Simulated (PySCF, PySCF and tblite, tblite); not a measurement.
# C₇H₁₄Si: a path driven as ring inversion, and NMR exchange, part 4 of 4

PySCF and tblite. Atoms count from 0. The steps go on from the part before.

### Step 22. Single-point energy, minimum 3: PBE0/pcseg-1

The job: settings as JSON, then the geometry in Å.

```
{"job": {"kind": "sp", "xc": "PBE0", "basis": "pcseg-1", "pop": false}, "charge": 0, "multiplicity": 1}
C      1.107956     1.404118    -0.113308
C     -0.082048     1.813067    -0.530072
C     -1.486034     1.371206    -0.236341
C     -1.730172     0.202345     0.716769
Si    -1.127794    -1.495269     0.082930
C      0.529014    -1.408608    -0.848497
C      1.723285    -1.017368     0.016556
C      1.473625     0.276469     0.801736
H      1.969246     1.922258    -0.521376
H     -0.085540     2.648999    -1.224417
H     -1.953440     1.137551    -1.200325
H     -2.014414     2.253037     0.149319
H     -1.318737     0.441614     1.696853
H     -2.810830     0.130564     0.865353
H     -1.017415    -2.409028     1.230201
H     -2.132308    -2.016884    -0.857623
H      0.732253    -2.378988    -1.305008
H      0.440481    -0.695284    -1.669900
H      2.606038    -0.889155    -0.617161
H      1.939252    -1.819540     0.726082
H      0.699457     0.095422     1.542473
H      2.389540     0.542584     1.336655
```

Output:

```text
coarse grid: 17912 points
cycle   1  E = -564.0174936049  dE =  7.907e-01  |g| = 4.302e-01  |ddm| = 4.565e+00
cycle   2  E = -564.0010061378  dE =  1.649e-02  |g| = 5.053e-01  |ddm| = 9.883e-01
cycle   3  E = -564.0691556887  dE = -6.815e-02  |g| = 4.804e-02  |ddm| = 5.833e-01
cycle   4  E = -564.0696208367  dE = -4.651e-04  |g| = 2.315e-02  |ddm| = 8.410e-02
cycle   5  E = -564.0697319694  dE = -1.111e-04  |g| = 1.076e-02  |ddm| = 3.207e-02
cycle   6  E = -564.0697617026  dE = -2.973e-05  |g| = 1.588e-03  |ddm| = 1.252e-02
cycle   7  E = -564.0697623630  dE = -6.604e-07  |g| = 3.573e-04  |ddm| = 2.266e-03
final grid: 165592 points
cycle   8  E = -564.1188530992  dE = -4.317e-05  |g| = 8.693e-03  |ddm| = 3.894e-02
cycle   9  E = -564.1188430500  dE =  1.005e-05  |g| = 1.073e-02  |ddm| = 1.961e-02
cycle  10  E = -564.1188736654  dE = -3.062e-05  |g| = 7.480e-04  |ddm| = 1.162e-02
cycle  11  E = -564.1188737915  dE = -1.260e-07  |g| = 2.912e-04  |ddm| = 1.174e-03
cycle  12  E = -564.1188738120  dE = -2.050e-08  |g| = 8.495e-05  |ddm| = 3.602e-04
cycle  13  E = -564.1188738137  dE = -1.764e-09  |g| = 2.359e-05  |ddm| = 1.162e-04
cycle  14  E = -564.1188738139  dE = -1.510e-10  |g| = 3.715e-06  |ddm| = 3.341e-05
converged SCF energy = -564.1188738139
```

It took 15 s on 1 thread of Arm Neoverse V1, shared host; peak memory 0.68 GiB.

Key values: HOMO -7.00 eV, LUMO 0.58 eV; dipole 0.40 D.

**Single-point energy, saddle of leg 4: PBE0/pcseg-1**

The job: settings as JSON, then the geometry in Å.

```
{"job": {"kind": "sp", "xc": "PBE0", "basis": "pcseg-1", "pop": false}, "charge": 0, "multiplicity": 1}
C      0.992336     1.265779    -0.539417
C     -0.257287     1.663530    -0.725513
C     -1.349123     1.543494     0.298011
C     -1.903055     0.122586     0.553444
Si    -1.078047    -1.444000    -0.183231
C      0.751677    -1.517809    -0.710641
C      1.788443    -0.947291     0.252659
C      1.471164     0.501135     0.651668
H      1.730879     1.426838    -1.314864
H     -0.523509     2.159816    -1.649300
H     -2.174344     2.191340    -0.003440
H     -0.967916     1.942101     1.242627
H     -1.970896    -0.023561     1.633092
H     -2.934579     0.088273     0.198124
H     -1.279410    -2.490374     0.836525
H     -1.834027    -1.814332    -1.392002
H      0.989645    -2.568979    -0.888759
H      0.858223    -1.017372    -1.674092
H      2.771619    -0.982993    -0.226247
H      1.839328    -1.563217     1.153055
H      0.706848     0.497948     1.427384
H      2.372030     0.967087     1.060915
```

Output:

```text
coarse grid: 17912 points
cycle   1  E = -564.0080147538  dE =  7.797e-01  |g| = 4.223e-01  |ddm| = 4.547e+00
cycle   2  E = -563.9965780186  dE =  1.144e-02  |g| = 4.799e-01  |ddm| = 9.463e-01
cycle   3  E = -564.0579764567  dE = -6.140e-02  |g| = 4.600e-02  |ddm| = 5.475e-01
cycle   4  E = -564.0584664505  dE = -4.900e-04  |g| = 1.592e-02  |ddm| = 8.098e-02
cycle   5  E = -564.0585153061  dE = -4.886e-05  |g| = 8.551e-03  |ddm| = 2.527e-02
cycle   6  E = -564.0585335432  dE = -1.824e-05  |g| = 1.907e-03  |ddm| = 1.006e-02
cycle   7  E = -564.0585345039  dE = -9.607e-07  |g| = 3.608e-04  |ddm| = 2.451e-03
final grid: 165592 points
cycle   8  E = -564.1103081717  dE = -6.785e-05  |g| = 9.077e-03  |ddm| = 4.791e-02
cycle   9  E = -564.1103003133  dE =  7.858e-06  |g| = 1.069e-02  |ddm| = 2.022e-02
cycle  10  E = -564.1103308697  dE = -3.056e-05  |g| = 8.186e-04  |ddm| = 1.156e-02
cycle  11  E = -564.1103310318  dE = -1.621e-07  |g| = 2.258e-04  |ddm| = 1.369e-03
cycle  12  E = -564.1103310418  dE = -1.002e-08  |g| = 1.265e-04  |ddm| = 3.652e-04
cycle  13  E = -564.1103310457  dE = -3.928e-09  |g| = 2.929e-05  |ddm| = 1.493e-04
cycle  14  E = -564.1103310459  dE = -2.281e-10  |g| = 5.740e-06  |ddm| = 4.018e-05
converged SCF energy = -564.1103310459
```

Run time: 15 s. Hardware: 1 thread of Arm Neoverse V1, shared host; peak memory 0.69 GiB.

In short: HOMO -7.08 eV, LUMO 0.25 eV; dipole 0.70 D.

### Step 23. Second level: PBE0/pcseg-1 + D3(BJ)

The job: settings as JSON, then the geometry in Å.

```
{"job": {"smiles": "C1=CCC[SiH2]CCC1", "charge": 0, "mult": 1, "motion": "ring", "what": "8-membered ring", "atoms": [0, 1, 2, 3, 4, 5, 6, 7], "ring": [0, 1, 2, 3, 4, 5, 6, 7], "study": "path", "level": {"kind": "nmr", "xc": "PBE0", "basis": "pcseg-1", "wide": true}, "fields": [80, 400, 600], "first": 2, "seed": 341, "kind": "pathvar"}, "charge": 0, "multiplicity": 1}
C      0.638156     1.540366     0.581896
C     -0.676600     1.580185     0.736834
C     -1.699823     1.044312    -0.218696
C     -1.997165    -0.439761     0.038753
Si    -0.612610    -1.660676    -0.442380
C      1.012780    -1.363060     0.509052
C      2.001011    -0.413544    -0.166781
C      1.365678     0.923498    -0.568286
H      1.274307     1.946560     1.359000
H     -1.081739     2.017564     1.641022
H     -1.370049     1.173188    -1.251278
H     -2.623628     1.616951    -0.096330
H     -2.244494    -0.565204     1.095128
H     -2.895635    -0.712687    -0.518608
H     -1.099732    -3.009383    -0.112016
H     -0.379383    -1.601489    -1.893666
H      0.780226    -0.979050     1.504067
H      1.514342    -2.320731     0.659709
H      2.406345    -0.889357    -1.062776
H      2.837151    -0.223745     0.512930
H      2.155738     1.600356    -0.906197
H      0.684711     0.755093    -1.402226
```

Output:

```text
stationary points (kcal/mol above the start)
  n  kind          group   xTB      DFT    lowest mode
  0  minimum      C1       0.00     0.00     121.5
  1  intermediate C1       3.13     2.13      61.7
  2  saddle       C1       8.96    10.50    -124.4
  3  intermediate C1       4.13     4.43      65.2
  4  saddle       C1       6.81     8.15    -115.3
  5  intermediate C1       3.13     2.14      61.8
  6  saddle       C1       6.45     7.58    -134.9
  7  minimum      C1      -0.00     0.00     121.7

GFN2-xTB energies: T/K, barrier G, reaction G (kcal/mol), k forward, k back (1/s)
 150.00     8.79     0.00      0.483      0.488
 200.00     8.84     0.00        897        904
 250.00     8.92     0.00   8.15e+04   8.21e+04
 298.15     9.01     0.00   1.48e+06   1.49e+06
 350.00     9.12     0.00   1.36e+07   1.36e+07
 400.00     9.24     0.00   6.57e+07    6.6e+07
 500.00     9.53     0.00   5.78e+08   5.81e+08

PBE0/pcSseg-1 + D3(BJ) energies: T/K, barrier G, reaction G (kcal/mol), k forward, k back (1/s)
 150.00    10.32     0.00    0.00288    0.00291
 200.00    10.37     0.00       19.3       19.4
 250.00    10.44     0.00    3.8e+03   3.83e+03
 298.15    10.53     0.00   1.14e+05   1.15e+05
 350.00    10.65     0.00   1.55e+06   1.55e+06
 400.00    10.77     0.00   9.92e+06   9.97e+06
 500.00    11.06     0.00    1.3e+08    1.3e+08

PBE0/pcseg-1 + D3(BJ) energies: T/K, barrier G, reaction G (kcal/mol), k forward, k back (1/s)
 150.00    10.34     0.00    0.00271    0.00274
 200.00    10.39     0.00       18.4       18.6
 250.00    10.46     0.00   3.67e+03    3.7e+03
 298.15    10.55     0.00   1.11e+05   1.12e+05
 350.00    10.66     0.00   1.51e+06   1.52e+06
 400.00    10.79     0.00   9.73e+06   9.78e+06
 500.00    11.08     0.00   1.28e+08   1.29e+08
```

Run time: 5.9 min. Hardware: 1 thread of Arm Neoverse V1, shared host; peak memory 0.9 GiB. This counts the runs that the step sums up.

Barriers by level (kcal/mol; entropies in cal/(mol K)). Zero-point and thermal terms come from xTB in every row. ΔG‡ leaves symmetry out; the rate counts one path and all 3 saddles; effective ΔG‡, where given, is the barrier that would give that rate by Eyring's equation alone:

| level | ΔE‡ | with zero-point | ΔH‡ | ΔS‡ | ΔG‡ (298 K) | ΔE of reaction | k at 298 K (1/s) | effective ΔG‡ |
| --- | --- | --- | --- | --- | --- | --- | --- | --- |
| GFN2-xTB | 8.96 | 8.78 | 8.48 | -1.7 | 9.01 | 0.00 | 1.5e+06 | 9.03 |
| PBE0/pcSseg-1 + D3(BJ) | 10.48 | 10.31 | 10.01 | -1.7 | 10.53 | 0.00 | 1.1e+05 | 10.55 |
| PBE0/pcseg-1 + D3(BJ) | 10.50 | 10.32 | 10.03 | -1.7 | 10.55 | 0.00 | 1.1e+05 | 10.57 |

### Step 24. Outcome

What follows sums up all 4 parts.

```
                        quantity                               value
barrier (PBE0/pcSseg-1 + D3(BJ))  ΔE‡ 10.5, ΔG‡(298 K) 10.5 kcal/mol
              barrier (GFN2-xTB)                    ΔE‡ 9.0 kcal/mol
                   rate at 298 K                         1.1e+05 s⁻¹
                 end of the path   the start, renumbered or mirrored
           coalescence of ¹H H12                    224 K at 600 MHz
```

**Reading.** The barrier is 10.5 kcal/mol at the DFT level (xTB: 9.0); with thermal terms and the count of paths the DFT value gives a rate of 1.1e+05 s⁻¹ at 298 K. An error of 1.4 kcal/mol changes that rate tenfold. The ¹H lines of H12 and its partners, 152 Hz apart at 600 MHz, merge at 224 K, so by this path alone the exchange at 298 K is fast for them; other paths were not followed. It was not proven that each saddle links the two ends. Low legs of the path were not refined.
